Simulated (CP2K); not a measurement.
**CH7FOSiSn (SMILES [F][SnH2][O]C[SiH3]): IPEA1-xTB**

Aim: the energy change on altering one bond length of CH7FOSiSn at IPEA1-xTB, from 2 runs. 

Program for the calculation: CP2K 2026.2.

2 further runs of the same task are left out: 2 set aside as unsound or not needed.

## (1) The molecule

CH7FOSiSn: 12 atoms, total charge 0, spin state singlet. As SMILES, `[F][SnH2][O]C[SiH3]`. The shape comes from a force field and isn't a relaxed structure. This is one conformer, not always the lowest.

Bond lengths: F1–Sn2 1.881 Å, Sn2–O3 1.989 Å, O3–C4 1.368 Å, C4–Si5 1.829 Å, Sn2–H6 1.764 Å, Sn2–H7 1.758 Å, C4–H8 1.141 Å, C4–H9 1.154 Å, Si5–H10 1.458 Å, Si5–H11 1.442 Å, Si5–H12 1.498 Å. Some angles: F1–Sn2–O3 107.7°, Sn2–O3–C4 110.6°, O3–C4–Si5 116.4°, F1–Sn2–H6 109.7°, F1–Sn2–H7 110.6°, O3–Sn2–H6 110.5°, O3–Sn2–H7 110.0°, O3–C4–H8 110.2°, O3–C4–H9 104.9°, Si5–C4–H8 110.3°.

## (2) Energy and forces at IPEA1-xTB

molecule.xyz reads:

```xyz
12

F     -2.180300     2.383600     0.508500
Sn    -0.364800     1.894000     0.553900
O     -0.256800     0.035400     1.252800
C     -0.517400    -0.868700     0.259100
Si     0.923000    -1.457300    -0.702000
H      0.522800     3.001400     1.601100
H      0.337600     1.972800    -1.056100
H     -1.322400    -0.463500    -0.441000
H     -1.027300    -1.756100     0.792800
H      1.541700    -0.306800    -1.349500
H      0.512200    -2.459500    -1.654700
H      1.908800    -2.030400     0.269200
```

mol.inp reads:

```
&GLOBAL
    PROJECT_NAME mol
    RUN_TYPE ENERGY_FORCE
    PRINT_LEVEL MEDIUM
&END

&FORCE_EVAL
    METHOD Quickstep
    &DFT
        &QS
            METHOD XTB
            EPS_DEFAULT 1.0E-10
            &XTB
                GFN_TYPE TBLITE
                &TBLITE
                    METHOD IPEA1
                &END
                CHECK_ATOMIC_CHARGES F
            &END
        &END
        # isolated system
        &POISSON
            PERIODIC NONE
            POISSON_SOLVER ANALYTIC
        &END
        # self-consistent field
        &SCF
            SCF_GUESS ATOMIC
            EPS_SCF 1.0E-06
            MAX_SCF 150
            ADDED_MOS 2
            &DIAGONALIZATION
                ALGORITHM STANDARD
            &END
            &MIXING
                METHOD DIRECT_P_MIXING
                ALPHA 0.4
            &END
        &END
        # extra output
        &PRINT
            &MOMENTS
                PERIODIC F
                REFERENCE COM
                MAX_MOMENT 1
            &END
            &MO ON
                ENERGIES T
                OCCUPATION_NUMBERS T
                NDIGITS 6
                &EACH
                    QS_SCF 0
                &END
                ADD_LAST NUMERIC
            &END
            &HIRSHFELD OFF
            &END
        &END
    &END
    # atoms, cell and kinds
    &SUBSYS
        &CELL
            ABC 14.1 15.5 13.3
            PERIODIC NONE
        &END
        &TOPOLOGY
            COORD_FILE_NAME molecule.xyz
            COORD_FILE_FORMAT XYZ
            &CENTER_COORDINATES
            &END
        &END
    &END
    # extra output
    &PRINT
        &FORCES ON
        &END
    &END
&END
```

Launch:

```bash
OMP_NUM_THREADS=1 cp2k.psmp -i mol.inp > mol.out 2>&1
```

What it wrote:

```text
CP2K| version string:                                       CP2K version 2026.2
[...]
 GLOBAL| Method name                                                        CP2K
[...]
 GLOBAL| Run type                                                   ENERGY_FORCE
[...]
                             - Atoms:                                         12
[...]
                             - Spherical basis functions:                     47
[...]
 Number of electrons:                                                         32
[...]
  *** SCF run converged in    30 steps ***
[...]
  Fermi energy:                                                -0.31121763215996
[...]
 TB_DIPOLE| Moment [Debye]          1.93801237       0.68972650      -1.12565732
 TB_DIPOLE| Derivative [a.u.]       0.00000000       0.00000000       0.00000000
[...]
 ENERGY| Total FORCE_EVAL ( QS ) energy [hartree]            -20.780427315433929
 FORCES| Atomic forces [hartree/bohr]
 FORCES|   Atom     x               y               z               |f|
 FORCES|      1 -3.14438906E-02  3.08310405E-03 -1.57433629E-03   3.16338794E-02
 FORCES|      2  9.54809639E-02  2.95780247E-02 -1.12737738E-02   1.00591113E-01
 FORCES|      3  1.71159825E-02  4.49818382E-02  3.76748436E-02   6.11205077E-02
 FORCES|      4 -7.10504073E-02 -4.65478704E-02 -2.15954256E-02   8.76426096E-02
 FORCES|      5  4.54387791E-02 -1.03657829E-02 -1.88444748E-03   4.66442199E-02
 FORCES|      6 -2.88899501E-02 -2.67621671E-02 -2.03389275E-02   4.43228471E-02
 FORCES|      7 -2.63240651E-02 -2.72807776E-03  3.68807531E-02   4.53937084E-02
 FORCES|      8  7.75105249E-03 -1.61590869E-02  1.25641918E-02   2.18872981E-02
 FORCES|      9  5.41428788E-03  2.17706617E-02 -1.89857850E-02   2.93893902E-02
 FORCES|     10 -1.57963660E-03 -9.50902178E-03  2.44498489E-03   9.94458134E-03
 FORCES|     11  2.65622828E-03  3.76314132E-03  3.55024394E-03   5.81558366E-03
 FORCES|     12 -1.45693445E-02  8.89523688E-03 -1.74623215E-02   2.44197402E-02
 FORCES| Sum     1.73472348E-17 -2.55004351E-16 -8.32667268E-17
[...]
```

Run time: 0.32 s. Hardware: 1 thread of Arm Neoverse V1, shared host.

## (3) The distorted shape

molecule.xyz reads:

```xyz
12

F     -3.044573     2.736774     1.085182
Sn    -1.229073     2.247174     1.130582
O     -1.121073     0.388574     1.829482
C     -1.381673    -0.515526     0.835782
Si     0.923000    -1.457300    -0.702000
H     -0.341473     3.354574     2.177782
H     -0.526673     2.325974    -0.479418
H     -2.186673    -0.110326     0.135682
H     -1.891573    -1.402926     1.369482
H      1.541700    -0.306800    -1.349500
H      0.512200    -2.459500    -1.654700
H      1.908800    -2.030400     0.269200
```

gas.inp reads:

```
&GLOBAL
    PROJECT_NAME gas
    RUN_TYPE ENERGY_FORCE
    PRINT_LEVEL MEDIUM
&END GLOBAL
&FORCE_EVAL
    METHOD QUICKSTEP
    &DFT
        &QS
            METHOD XTB
            EPS_DEFAULT 1.0E-10
            &XTB
                GFN_TYPE TBLITE
                &TBLITE
                    METHOD IPEA1
                &END TBLITE
                CHECK_ATOMIC_CHARGES F
            &END XTB
        &END QS
        &POISSON
            PERIODIC NONE
            POISSON_SOLVER ANALYTIC
        &END POISSON
        &SCF
            SCF_GUESS ATOMIC
            EPS_SCF 1.0E-06
            MAX_SCF 150
            ADDED_MOS 2
            &DIAGONALIZATION
                ALGORITHM STANDARD
            &END DIAGONALIZATION
            &MIXING
                METHOD DIRECT_P_MIXING
                ALPHA 0.4
            &END MIXING
        &END SCF
        &PRINT
            &MOMENTS
                PERIODIC F
                REFERENCE COM
                MAX_MOMENT 1
            &END MOMENTS
            &MO ON
                ENERGIES T
                OCCUPATION_NUMBERS T
                NDIGITS 6
                &EACH
                    QS_SCF 0
                &END EACH
                ADD_LAST NUMERIC
            &END MO
            &HIRSHFELD OFF
            &END HIRSHFELD
        &END PRINT
    &END DFT
    &SUBSYS
        &CELL
            ABC 15 15.8 13.8
            PERIODIC NONE
        &END CELL
        &TOPOLOGY
            COORD_FILE_NAME molecule.xyz
            COORD_FILE_FORMAT XYZ
            &CENTER_COORDINATES
            &END CENTER_COORDINATES
        &END TOPOLOGY
    &END SUBSYS
    &PRINT
        &FORCES ON
        &END FORCES
    &END PRINT
&END FORCE_EVAL
```

Launch:

```bash
OMP_NUM_THREADS=1 cp2k.psmp -i gas.inp > gas.out 2>&1
```

What it wrote:

```text
CP2K| version string:                                       CP2K version 2026.2
[...]
 GLOBAL| Method name                                                        CP2K
[...]
 GLOBAL| Run type                                                   ENERGY_FORCE
[...]
                             - Atoms:                                         12
[...]
                             - Spherical basis functions:                     47
[...]
 Number of electrons:                                                         32
[...]
  *** SCF run converged in    24 steps ***
[...]
  Fermi energy:                                                -0.32974524717143
[...]
 TB_DIPOLE| Moment [Debye]          2.82064283      -0.12523908      -1.62188232
 TB_DIPOLE| Derivative [a.u.]       0.00000000       0.00000000       0.00000000
[...]
 ENERGY| Total FORCE_EVAL ( QS ) energy [hartree]            -20.668219886616662
 FORCES| Atomic forces [hartree/bohr]
 FORCES|   Atom     x               y               z               |f|
 FORCES|      1 -3.13804522E-02  3.62858087E-03 -1.77538835E-03   3.16393961E-02
 FORCES|      2  9.54770453E-02  2.67083820E-02 -1.27246139E-02   9.99555884E-02
 FORCES|      3  1.11183552E-02  1.13068397E-02  1.73738434E-03   1.59524591E-02
 FORCES|      4 -3.14238886E-02 -3.23190582E-02 -1.24893657E-02   4.67757048E-02
 FORCES|      5 -1.93393367E-02  1.27692514E-02  3.47664250E-02   4.17823890E-02
 FORCES|      6 -2.86276606E-02 -2.68851164E-02 -2.08441539E-02   4.44615698E-02
 FORCES|      7 -2.54239464E-02 -4.16225982E-03  3.72161677E-02   4.52630599E-02
 FORCES|      8  2.84170721E-02 -1.94043429E-02  6.56425252E-03   3.50306711E-02
 FORCES|      9  2.58271439E-02  2.16751414E-02 -2.69698393E-02   4.31766760E-02
 FORCES|     10 -6.41392775E-03 -7.87228066E-03  5.12991889E-03   1.13766137E-02
 FORCES|     11  2.65005050E-04  4.74918325E-03  4.59970185E-03   6.61681391E-03
 FORCES|     12 -1.84954093E-02  9.80567937E-03 -1.52104891E-02   2.58764467E-02
 FORCES| Sum     3.12250226E-17  1.19695920E-16 -9.19403442E-17
[...]
```

Wall time 0.3 s (1 thread of Arm Neoverse V1, shared host).

## (4) Results

Level: IPEA1-xTB.

```
                                                          quantity         value
                                         first shape: total energy  -20.78043 Eh
            first shape: dipole moment (from atomic charges alone)        2.34 D
                                          first shape: HOMO energy     -11.24 eV
                                          first shape: LUMO energy      -7.59 eV
                                        first shape: HOMO–LUMO gap       3.65 eV
                             first shape: largest force on an atom    5.173 eV/Å
                                     distorted shape: total energy  -20.66822 Eh
        distorted shape: dipole moment (from atomic charges alone)        3.26 D
                                      distorted shape: HOMO energy     -10.33 eV
                                      distorted shape: LUMO energy      -8.09 eV
                                    distorted shape: HOMO–LUMO gap       2.23 eV
                         distorted shape: largest force on an atom    5.140 eV/Å
energy change with the C4–Si5 bond stretched from 1.829 to 2.926 Å      3.053 eV
```

One bond (distorted shape) is far stretched, which a spin-restricted single reference describes badly. With the C4–Si5 bond stretched from 1.829 to 2.926 Å the energy rises by 3.05 eV (70 kcal/mol). The first shape isn't relaxed at this level, so the change isn't measured from a minimum. A restricted reference can't describe the breaking bond well at this length. The largest force (first shape) is 5.17 eV/Å: the shape isn't a stationary point for this species at this level. The dipole (first shape) comes from point charges on the atoms alone, without atomic dipoles, so it is partial. The dipole (distorted shape) comes from point charges on the atoms alone, without atomic dipoles, so it is partial.
